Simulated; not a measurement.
**CuBiIrCl2 (element-swapped structure): how the settings move a single-point run**

How sensitive is a single-point run of CuBiIrCl2 (element-swapped structure) to its settings? A reference run comes first, then four runs with altered input.

Computed with an electronic-structure code (reference: DFT PBE, plane waves, PAW, scalar-relativistic, no spin polarisation, unless a step's input says otherwise).

**1. Starting point**

Symmetry: Cmcm, No. 63, orthorhombic system. Conventional cell: a = 3.885 Å, b = 12.517 Å, c = 8.416 Å, α = 90.00°, β = 90.00°, γ = 90.00°. Bi (site symmetry m2m) is surrounded by 2 Ir at 2.60 Å and 2 Cl at 2.71 Å. Cl (site symmetry m) is surrounded by 1 Bi at 2.71 Å and 2 Cu at 2.73 Å. Cu (site symmetry 2/m) is surrounded by 2 Ir at 2.25 Å and 4 Cl at 2.73 Å. Ir (site symmetry m2m) has 2 Cu at 2.25 Å as nearest neighbours.

Structure file:

```cif
data_structure
_symmetry_space_group_name_H-M 'Cmcm'
_symmetry_Int_Tables_number 63
_cell_length_a 3.8853
_cell_length_b 12.5165
_cell_length_c 8.4158
_cell_angle_alpha 90.000
_cell_angle_beta 90.000
_cell_angle_gamma 90.000
_cell_volume 409.27
loop_
_atom_site_label
_atom_site_type_symbol
_atom_site_symmetry_multiplicity
_atom_site_Wyckoff_symbol
_atom_site_fract_x
_atom_site_fract_y
_atom_site_fract_z
_atom_site_occupancy
Bi1 Bi 4 c 0.50000 0.79970 0.25000 1
Cl1 Cl 8 f 0.50000 0.85239 0.56175 1
Cu1 Cu 4 a 0.00000 0.00000 0.50000 1
Ir1 Ir 4 c 0.00000 0.93727 0.25000 1
```

**2. Reference**

Input file input.yaml:

```yaml
crystal:
  lattice:
    - [3.885349, 0.0, 0.0]
    - [1.942675, -6.258261, 0.0]
    - [0.0, 0.0, -8.41581]
  atoms:
    - { symbol: Bi, position: [0.2997, 0.4006, 0.75] }
    - { symbol: Bi, position: [0.7003, 0.5994, 0.25] }
    - { symbol: Cl, position: [0.35239, 0.29522, 0.43825] }
    - { symbol: Cl, position: [0.64761, 0.70478, 0.93825] }
    - { symbol: Cl, position: [0.64761, 0.70478, 0.56175] }
    - { symbol: Cl, position: [0.35239, 0.29522, 0.06175] }
    - { symbol: Cu, position: [0.0, 0.0, 0.5] }
    - { symbol: Cu, position: [0.0, 0.0, 0.0] }
    - { symbol: Ir, position: [0.93727, 0.12546, 0.75] }
    - { symbol: Ir, position: [0.06273, 0.87454, 0.25] }
  symmetry: { tolerance: 0.0003 }
kpoints:
  mp_grid: { grid: [5, 5, 2], shift: [0, 0, 0] }
magnetization:
  spin_polarized: false
scf:
  occupations: { method: gaussian, width: 0.1026 }
hamiltonian:
  pseudopotentials: { kind: paw }
  xc: pbe
basis:
  ecutwfc: 420
output:
  forces: true
  stress: true
  eigenvalues: true
```

Launch:

```
$ dft run input.yaml --threads 1 --pin off --max-ram 2560MiB --backend cpu --events-out ev --progress --plain --runs-dir out
```

What it wrote, shortened:

```text
Warning: RAYON_NUM_THREADS=1 ignored (pool sized by the plan → 1); use --threads N
[...]
Pseudopotentials: kind: paw
Pseudopotential: Bi, paw, valence charge 15, recommended cutoff 420 eV (normal), Bi.paw
Pseudopotential: Cl, paw, valence charge 7, recommended cutoff 420 eV (normal), Cl.paw
Pseudopotential: Cu, paw, valence charge 19, recommended cutoff 420 eV (normal), Cu.paw
Pseudopotential: Ir, paw, valence charge 17, recommended cutoff 420 eV (normal), Ir.paw
Functional definition: PBE
[...]
Crystal: 10 atoms, lattice volume = 204.635 Å³
Basis set: ecut = 420 eV, 3979 PW (Γ), exchange–correlation on 54×90×120 points (8 copies of the dense FFT grid, shifted against one another)
Bands: 78, of which v1, the nominal top of the filled ones, is band 65 counted from 1 (64 counted from 0)
Symmetry: 8 space group operations
Space group: Cmcm (ITA 63), of the structure as read, at distance tolerance 1.8e-3 Å
k-points: 18 of 50
[...]
SCF iter   1: F=—  HF=-66228.576148 eV  |F-HF|=—  |Δ(HF+E_count)|=         —  Δρ=1.70e-2  dr2=5.65e-1  ethr=1.77e-3  ⟨swp⟩=5.9  Hψ=5081  notcnv=0  defer=35
[...]
SCF iter  10: F=-66228.504636 eV  HF=-66228.504636 eV  |F-HF|=5.66e-9  |Δ(HF+E_count)|=   2.45e-8  Δρ=1.94e-6  dr2=1.58e-8  ethr=7.69e-11  ⟨swp⟩=10.3  Hψ=5765  notcnv=0
[...]
SCF converged after 10 iterations
Free energy (F): -66228.504636 eV
[...]
E sigma→0 (E₀):  -66228.475059 eV
Entropy (-TS):   -0.059155 eV (-5.915 meV/atom)
Fermi energy:    10.472166 eV
[...]
--- Forces (eV/Å), atoms counted from 1 ---
  atom   1  Bi     0.00000004    -1.02292594     0.00000000
  atom   2  Bi    -0.00000004     1.02292594    -0.00000000
  atom   3  Cl    -0.00000003     0.69983445     0.38031347
  atom   4  Cl     0.00000003    -0.69983445     0.38031347
  atom   5  Cl     0.00000003    -0.69983445    -0.38031347
  atom   6  Cl    -0.00000003     0.69983445    -0.38031347
  atom   7  Cu     0.00000000    -0.00000000    -0.00000000
  atom   8  Cu     0.00000000    -0.00000000     0.00000000
[...]
--- Stress (GPa, compression-positive) ---
        6.247496      -0.000000      -0.000000
       -0.000000       9.338939      -0.000000
       -0.000000      -0.000000      22.865589
  P = ⅓ Tr σ = 12.8173 GPa (128.173 kbar)
--- Band table (eV; the first three rows and the last of 18) ---
[...]
```

Run time: 16 s. Hardware: 1 thread of Intel Xeon Platinum 8375C at 2.90GHz (Ice Lake), shared host; peak memory 0.66 GiB.

**3. Changing settings: hubbard.sites [{species: Cu, l: d, u_eff: 5.0}], hubbard.double_counting amf**

input.yaml, as its differences from that of step 2:

```diff
@@ -26,2 +26,3 @@
   xc: pbe
+  hubbard: { sites: [{ species: Cu, l: d, u_eff: 5.0 }], double_counting: amf }
 basis:
@@ -32 +33,5 @@
   eigenvalues: true
+  write_density: true
+  write_potential: true
+  elf: true
+  volumetric_format: npy
```

Launch:

```
$ dft run input.yaml --threads 1 --pin off --max-ram 2560MiB --backend cpu --events-out ev --progress --plain --runs-dir out
```

What it wrote, shortened:

```text
Warning: RAYON_NUM_THREADS=1 ignored (pool sized by the plan → 1); use --threads N
Bi: projections on atomic orbitals take those of the free atom [Xe 4f14] 5d10 6s2 6p3, of charge +0.00 (hamiltonian.pseudopotentials.projection_atoms); the dataset's partial waves leave at most 4.7e-5 of an orbital's norm unspanned inside its sphere
Cl: projections on atomic orbitals take those of the free atom [Ne] 3s2 3p5, of charge +0.00 (hamiltonian.pseudopotentials.projection_atoms); the dataset's partial waves leave at most 2.1e-7 of an orbital's norm unspanned inside its sphere
Cu: projections on atomic orbitals take those of the free atom [Ne] 3s2 3p6 3d10 4s1, of charge +0.00 (hamiltonian.pseudopotentials.projection_atoms); the dataset's partial waves leave at most 2.0e-6 of an orbital's norm unspanned inside its sphere
[...]
SCF converged after 14 iterations
Free energy (F): -66228.555211 eV
[...]
E sigma→0 (E₀):  -66228.525782 eV
Entropy (-TS):   -0.058859 eV (-5.886 meV/atom)
Fermi energy:    10.494420 eV
[...]
DFT+U double counting: amf (around mean field; hamiltonian.hubbard.double_counting)
--- Forces (eV/Å), atoms counted from 1 ---
  atom   1  Bi     0.00000004    -1.02004459     0.00000000
  atom   2  Bi    -0.00000004     1.02004459    -0.00000000
  atom   3  Cl    -0.00000003     0.70360246     0.37713757
  atom   4  Cl     0.00000003    -0.70360246     0.37713757
  atom   5  Cl     0.00000003    -0.70360246    -0.37713757
  atom   6  Cl    -0.00000003     0.70360246    -0.37713757
  atom   7  Cu     0.00000000    -0.00000000     0.00000000
  atom   8  Cu     0.00000000    -0.00000000     0.00000000
[...]
--- Stress (GPa, compression-positive) ---
        6.234427      -0.000000      -0.000000
       -0.000000       9.364297      -0.000000
       -0.000000      -0.000000      22.861736
  P = ⅓ Tr σ = 12.8202 GPa (128.202 kbar)
--- Band table (eV; the first three rows and the last of 18) ---
[...]
Occupation matrices written to <dir>
```

Wall time 35 s (1 thread of Intel Xeon Platinum 8375C at 2.90GHz (Ice Lake), shared host); peak memory 0.8 GiB.

Changing the Hubbard U moves the energy by -5.1 meV/atom. The U term adds an energy of its own, so the shift says nothing about which run is better.

**4. Changing settings: occupations.method fermi_dirac, occupations.width 0.001, xc rpbe, ecutwfc 18.4 Ry**

input.yaml, as its differences from that of step 2:

```diff
@@ -22,8 +22,8 @@
 scf:
-  occupations: { method: gaussian, width: 0.1026 }
+  occupations: { method: fermi_dirac, width: 0.001 }
 hamiltonian:
   pseudopotentials: { kind: paw }
-  xc: pbe
+  xc: rpbe
 basis:
-  ecutwfc: 420
+  ecutwfc: "18.4 Ry"
 output:
```

Launch:

```
$ dft run input.yaml --threads 1 --pin off --max-ram 2560MiB --backend cpu --events-out ev --progress --plain --runs-dir out
```

What it wrote:

```text
Warning: basis.ecutwfc = 250.34475346308957 eV is below the records' recommended 420 eV, and the density's cutoff is lower with it unless basis.ecutrho_ratio is high enough to keep the records' density cutoff: compare with a run at a higher cutoff
Warning: RAYON_NUM_THREADS=1 ignored (pool sized by the plan → 1); use --threads N
Engine: dft, x86_64-unknown-linux-gnu
Pseudopotentials: kind: paw
Pseudopotential: Bi, paw, valence charge 15, recommended cutoff 420 eV (normal), Bi.paw
Pseudopotential: Cl, paw, valence charge 7, recommended cutoff 420 eV (normal), Cl.paw
Pseudopotential: Cu, paw, valence charge 19, recommended cutoff 420 eV (normal), Cu.paw
Pseudopotential: Ir, paw, valence charge 17, recommended cutoff 420 eV (normal), Ir.paw
Functional definition: RPBE
  parameter kappa = 0.804
  parameter beta = 0.06672455060314922
  exchange = rpbe_x(kappa = kappa, mu = beta*pi^2/3)
  correlation = pbe_c(beta = beta)
Crystal: 10 atoms, lattice volume = 204.635 Å³
Basis set: ecut = 250.34475346308957 eV, 1829 PW (Γ), exchange–correlation on 48×72×90 points (8 copies of the dense FFT grid, shifted against one another)
Bands: 78, of which v1, the nominal top of the filled ones, is band 65 counted from 1 (64 counted from 0)
Symmetry: 8 space group operations
Space group: Cmcm (ITA 63), of the structure as read, at distance tolerance 1.8e-3 Å
k-points: 18 of 50
Non-local potential: Bi, projectors of the file, l = 0: 2, l = 1: 2, l = 2: 2, l = 3: 2
Non-local potential: Cl, projectors of the file, l = 0: 2, l = 1: 2, l = 2: 2
Non-local potential: Cu, projectors of the file, l = 0: 3, l = 1: 2, l = 2: 3, l = 3: 1
Non-local potential: Ir, projectors of the file, l = 0: 3, l = 1: 2, l = 2: 2, l = 3: 1
PAW form: soft (Blöchl's): semilocal exchange-correlation on the pseudo side does not see the compensation charge
PAW frozen core: Bi, regenerated for the run's functional, and the local potential with it (the file was generated under x = pbe(κ = 0.804, μ = 0.2195149727645171), c = pbe(β = 0.06672455060314922))
PAW frozen core: Cl, regenerated for the run's functional, and the local potential with it (the file was generated under x = pbe(κ = 0.804, μ = 0.2195149727645171), c = pbe(β = 0.06672455060314922))
PAW frozen core: Cu, regenerated for the run's functional, and the local potential with it (the file was generated under x = pbe(κ = 0.804, μ = 0.2195149727645171), c = pbe(β = 0.06672455060314922))
PAW frozen core: Ir, regenerated for the run's functional, and the local potential with it (the file was generated under x = pbe(κ = 0.804, μ = 0.2195149727645171), c = pbe(β = 0.06672455060314922))
PAW one-centre angular grid: Bi, 590 points (default); XC on 64 Gauss nodes
PAW one-centre angular grid: Cl, 110 points (default); XC on 64 Gauss nodes
PAW one-centre angular grid: Cu, 590 points (default); XC on 64 Gauss nodes
PAW one-centre angular grid: Ir, 590 points (default); XC on 64 Gauss nodes
Initial density: superposition of atomic densities (neutral atoms: chi_scale 0, normalization atom), corrected by the library's trained network
Initial wavefunctions: pseudopotential atomic-orbital guess
Functional: x = rpbe, c = pbe(β = 0.06672455060314922)
SCF iter   1: F=—  HF=-66302.162249 eV  |F-HF|=—  |Δ(HF+E_count)|=         —  Δρ=3.41e-2  dr2=1.29e0  ethr=1.77e-3  ⟨swp⟩=6.0  Hψ=4993  notcnv=0  defer=9
preconditioner: auto → Resta (q_TF=auto, 2.530 Å⁻¹)  ε∞=5.5  [insulator: Δε(μ)=0.023 eV  Ē_g=12.115 eV  σ=0.001 eV  W_gap=1.00  n_scr=62 (ndim 8)  ℏωp=25.7 eV  f_vac=0.011  D(μ)=0.00/eV (n_scr^D=0)  ε∞_Penn≈5.5]
SCF iter   2: F=—  HF=-66302.397580 eV  |F-HF|=—  |Δ(HF+E_count)|=   2.35e-1  Δρ=6.99e-2  dr2=7.23e0  ethr=9.94e-4  ⟨swp⟩=2.1  Hψ=2944  notcnv=0  defer=82  recentre
preconditioner: auto → LDOS  [metal: Δε(μ)=0.001 eV  Ē_g=12.433 eV  σ=0.001 eV  W_gap=0.31  n_scr=62 (ndim 8)  ℏωp=25.7 eV  f_vac=0.012  D(μ)=153.94/eV (n_scr^D=5498)  β→1.0]
SCF iter   3: F=—  HF=-66301.619119 eV  |F-HF|=—  |Δ(HF+E_count)|=   7.78e-1  Δρ=1.97e-2  dr2=5.59e-1  ethr=9.94e-4  ⟨swp⟩=2.0  Hψ=2938  notcnv=0  defer=86
SCF iter   4: F=—  HF=-66302.151821 eV  |F-HF|=—  |Δ(HF+E_count)|=   5.33e-1  Δρ=5.17e-2  dr2=4.18e0  ethr=4.30e-4  ⟨swp⟩=2.1  Hψ=2763  notcnv=0  defer=80  recentre
SCF iter   5: F=—  HF=-66301.555508 eV  |F-HF|=—  |Δ(HF+E_count)|=   5.96e-1  Δρ=8.58e-3  dr2=9.11e-2  ethr=4.30e-4  ⟨swp⟩=2.1  Hψ=2833  notcnv=0  defer=80
SCF iter   6: F=—  HF=-66301.530324 eV  |F-HF|=—  |Δ(HF+E_count)|=   2.52e-2  Δρ=3.40e-3  dr2=1.56e-2  ethr=7.01e-5  ⟨swp⟩=2.6  Hψ=2461  notcnv=0  defer=26
automatic band count: iteration 6 solves 75 bands in place of 78: the levels show a gap, and the empty bands left out lie too high to hold charge; the band table lists the bands solved (type scf.n_extra_bands for more)
SCF iter   7: F=—  HF=-66301.528748 eV  |F-HF|=—  |Δ(HF+E_count)|=   1.58e-3  Δρ=1.92e-3  dr2=4.11e-3  ethr=1.20e-5  ⟨swp⟩=2.0  Hψ=1475  notcnv=0  defer=26
SCF iter   8: F=—  HF=-66301.530431 eV  |F-HF|=—  |Δ(HF+E_count)|=   1.68e-3  Δρ=1.07e-3  dr2=1.62e-3  ethr=3.16e-6  ⟨swp⟩=2.1  Hψ=2399  notcnv=0  defer=26
SCF iter   9: F=—  HF=-66301.530332 eV  |F-HF|=—  |Δ(HF+E_count)|=   9.90e-5  Δρ=2.30e-4  dr2=9.02e-5  ethr=1.25e-6  ⟨swp⟩=4.2  Hψ=2485  notcnv=0  defer=88
automatic band count: iteration 9 solves 78 bands in place of 75: the levels no longer show a gap clear of their residuals, so the SCF keeps every band
SCF iter  10: F=—  HF=-66301.530422 eV  |F-HF|=—  |Δ(HF+E_count)|=   8.95e-5  Δρ=2.51e-4  dr2=1.24e-4  ethr=6.94e-8  ⟨swp⟩=2.1  Hψ=2235  notcnv=0  defer=91
SCF iter  11: F=—  HF=-66301.530410 eV  |F-HF|=—  |Δ(HF+E_count)|=   1.17e-5  Δρ=9.78e-5  dr2=1.74e-5  ethr=6.94e-8  ⟨swp⟩=2.0  Hψ=1457  notcnv=0  defer=91
SCF iter  12: F=—  HF=-66301.530408 eV  |F-HF|=—  |Δ(HF+E_count)|=   2.58e-6  Δρ=8.97e-5  dr2=7.89e-6  ethr=1.34e-8  ⟨swp⟩=2.1  Hψ=1939  notcnv=0  defer=91
SCF iter  13: F=—  HF=-66301.530407 eV  |F-HF|=—  |Δ(HF+E_count)|=   8.48e-7  Δρ=2.56e-5  dr2=6.54e-7  ethr=6.07e-9  ⟨swp⟩=1.1  Hψ=1315  notcnv=0  defer=91
SCF iter  14: F=-66301.530407 eV  HF=-66301.530407 eV  |F-HF|=1.57e-8  |Δ(HF+E_count)|=   1.99e-9  Δρ=6.67e-6  dr2=6.57e-8  ethr=7.69e-11  ⟨swp⟩=9.3  Hψ=6184  notcnv=0
SCF 1 converged in 14 iterations: F = -66301.530407 eV  dr2 = 6.57e-8
SCF converged after 14 iterations
Free energy (F): -66301.530407 eV
Harris-Foulkes:  -66301.530407 eV  (|F-HF|=1.57e-8)
Internal energy: -66301.530248 eV  (E = F + TS)
E sigma→0 (E₀):  -66301.530327 eV
Entropy (-TS):   -0.000159 eV (-0.016 meV/atom)
Fermi energy:    10.518349 eV
--- Per-component energies (eV) ---
  E_band       = -1656.797733
  E_kinetic    = 3138.075827
  E_local      = -20114.045651  (includes V_loc(G=0)·N_el)
  E_nonlocal   = 2230.222917
  E_hartree    = 8390.535227
  E_xc         = -1451.838815
  E_vxc        = -1611.217340  (∫ρ·V_xc dr)
  E_paw        = -45891.160131  (= ΣΔE_a)
  E_vpaw       = -2080.862626  (= ΣTr[D̂ρ^β])
  E_aug_tail   = -0.036714  (compensation charges beyond the density's cutoff)
  E_ewald      = -12603.083419
  E_core_change = -0.199488  (= ΣΔE_core)
  E_smearing   = -0.000159  (= −TS)
  E_closure    = -0.000000  (closes the sum)
  Σ components = -66301.530407   (vs F -66301.530407, Δ=0.00e0)
--- Forces (eV/Å), atoms counted from 1 ---
  atom   1  Bi     0.00000005    -1.15973077     0.00000000
  atom   2  Bi    -0.00000005     1.15973077    -0.00000000
  atom   3  Cl    -0.00000003     0.66385786     0.44761830
  atom   4  Cl     0.00000003    -0.66385786     0.44761830
  atom   5  Cl     0.00000003    -0.66385786    -0.44761830
  atom   6  Cl    -0.00000003     0.66385786    -0.44761830
  atom   7  Cu     0.00000000     0.00000000     0.00000000
  atom   8  Cu     0.00000000     0.00000000     0.00000000
  atom   9  Ir    -0.00000000     0.11357777    -0.00000000
  atom  10  Ir     0.00000000    -0.11357777     0.00000000
  max |Σ_I F_I| component: 1.11e-16 eV/Å
--- Stress (GPa, compression-positive) ---
        9.048024      -0.000000      -0.000000
       -0.000000      11.900998      -0.000000
       -0.000000      -0.000000      26.663974
  P = ⅓ Tr σ = 15.8710 GPa (158.710 kbar)
--- Band table (eV; the first three rows and the last of 18) ---
  k-point 0: bands = ["-102.3883", "-102.3800", "-80.5180", "-80.5177", "-60.0360", "-60.0240", "-59.5101", "-59.5084", "-59.4681", "-59.4488", "-37.3500", "-37.3480", "-37.2593", "-37.2502", "-37.1884", "-37.1841", "-12.1876", "-12.1775", "-12.1198", "-12.1100", "-12.0981", "-12.0896", "-12.0019", "-11.9944", "-11.9704", "-11.9696", "-5.4482", "-4.9433", "-4.6476", "-4.3688", "-0.7468", "0.2982", "4.5286", "5.3829", "5.9076", "5.9717", "6.1034", "6.3634", "6.5118", "6.7415", "7.0153", "7.1437", "7.2136", "7.3199", "7.5765", "7.5867", "7.6248", "7.7380", "7.8552", "7.9058", "7.9694", "8.2127", "8.3422", "8.5186", "8.6810", "8.8745", "8.9416", "9.1240", "9.2868", "9.3717", "9.6577", "10.0461", "10.3285", "10.5550", "10.5738", "10.7582", "11.6436", "13.0902", "13.6533", "13.6976", "14.3222", "14.6485", "14.7893", "15.6622", "16.8641", "17.9185", "18.0948", "18.9105"]
  k-point 1: bands = ["-102.3747", "-102.3747", "-80.5176", "-80.5176", "-60.0274", "-60.0274", "-59.5027", "-59.5027", "-59.4487", "-59.4487", "-37.3483", "-37.3483", "-37.2481", "-37.2481", "-37.1735", "-37.1735", "-12.1858", "-12.1858", "-12.1020", "-12.1020", "-12.0862", "-12.0862", "-11.9955", "-11.9955", "-11.9520", "-11.9520", "-5.2366", "-5.2366", "-4.4911", "-4.4911", "-0.1733", "-0.1733", "4.9589", "4.9589", "5.3117", "5.3117", "6.3137", "6.3137", "6.5703", "6.5703", "7.2530", "7.2530", "7.2720", "7.2720", "7.6534", "7.6534", "7.7009", "7.7009", "8.2218", "8.2218", "8.3523", "8.3523", "8.5945", "8.5945", "8.6575", "8.6575", "9.0880", "9.0880", "9.5419", "9.5419", "10.1068", "10.1068", "10.1419", "10.1419", "10.4832", "10.4832", "11.9671", "11.9671", "14.0456", "14.0456", "14.2309", "14.2309", "14.9955", "14.9955", "17.1442", "17.1442", "18.4336", "18.4336"]
  k-point 2: bands = ["-102.3849", "-102.3766", "-80.5179", "-80.5176", "-60.0296", "-60.0150", "-59.5155", "-59.5077", "-59.4549", "-59.4541", "-37.3421", "-37.3373", "-37.2645", "-37.2504", "-37.1901", "-37.1739", "-12.1862", "-12.1733", "-12.1072", "-12.0961", "-12.0958", "-12.0822", "-12.0172", "-12.0014", "-11.9685", "-11.9563", "-5.4153", "-4.9172", "-4.6865", "-4.4006", "-0.7347", "0.2595", "4.7096", "5.5276", "5.8568", "5.8894", "6.0816", "6.4441", "6.7190", "6.7810", "6.9277", "7.0832", "7.2040", "7.2624", "7.4344", "7.5013", "7.6075", "7.6335", "7.7070", "8.0144", "8.0302", "8.2125", "8.3579", "8.4291", "8.7449", "8.8518", "9.0271", "9.1789", "9.2193", "9.2241", "9.6350", "9.8675", "10.5478", "10.5595", "10.5801", "10.6606", "12.0335", "13.2310", "13.7880", "14.0884", "14.3729", "14.5187", "14.7711", "15.9394", "16.7557", "17.6569", "17.9384", "18.0258"]
  k-point 17: bands = ["-102.3866", "-102.3866", "-80.5177", "-80.5177", "-60.0225", "-60.0225", "-59.5311", "-59.5311", "-59.4495", "-59.4495", "-37.3419", "-37.3419", "-37.2805", "-37.2805", "-37.1757", "-37.1757", "-12.1784", "-12.1784", "-12.1031", "-12.1031", "-12.0984", "-12.0984", "-12.0122", "-12.0122", "-11.9506", "-11.9506", "-4.8354", "-4.8354", "-4.5960", "-4.5960", "0.2600", "0.2600", "4.8776", "4.8776", "5.1919", "5.1919", "5.7181", "5.7181", "6.2968", "6.2968", "6.9757", "6.9757", "7.1007", "7.1007", "7.1968", "7.1968", "7.3751", "7.3751", "8.2108", "8.2108", "8.3790", "8.3790", "8.5088", "8.5088", "8.9909", "8.9909", "9.4842", "9.4842", "9.7263", "9.7263", "9.8667", "9.8667", "10.0737", "10.0737", "10.2038", "10.2038", "12.1199", "12.1199", "12.4982", "12.4982", "13.9401", "13.9401", "14.6745", "14.6745", "17.4975", "17.4975", "18.1039", "18.1039"]
```

It took 15 s on 1 thread of Intel Xeon Platinum 8375C at 2.90GHz (Ice Lake), shared host; peak memory 0.52 GiB.

Total energies don't compare across a change of functional; the pressure goes from 12.8 to 15.9 GPa and the largest force goes from 1.02 to 1.16 eV/Å. The smearing and cutoff changed too. The cutoff is under what these potentials recommend, as the log warns, so basis error is mixed in.

[end of part 1 of 2]
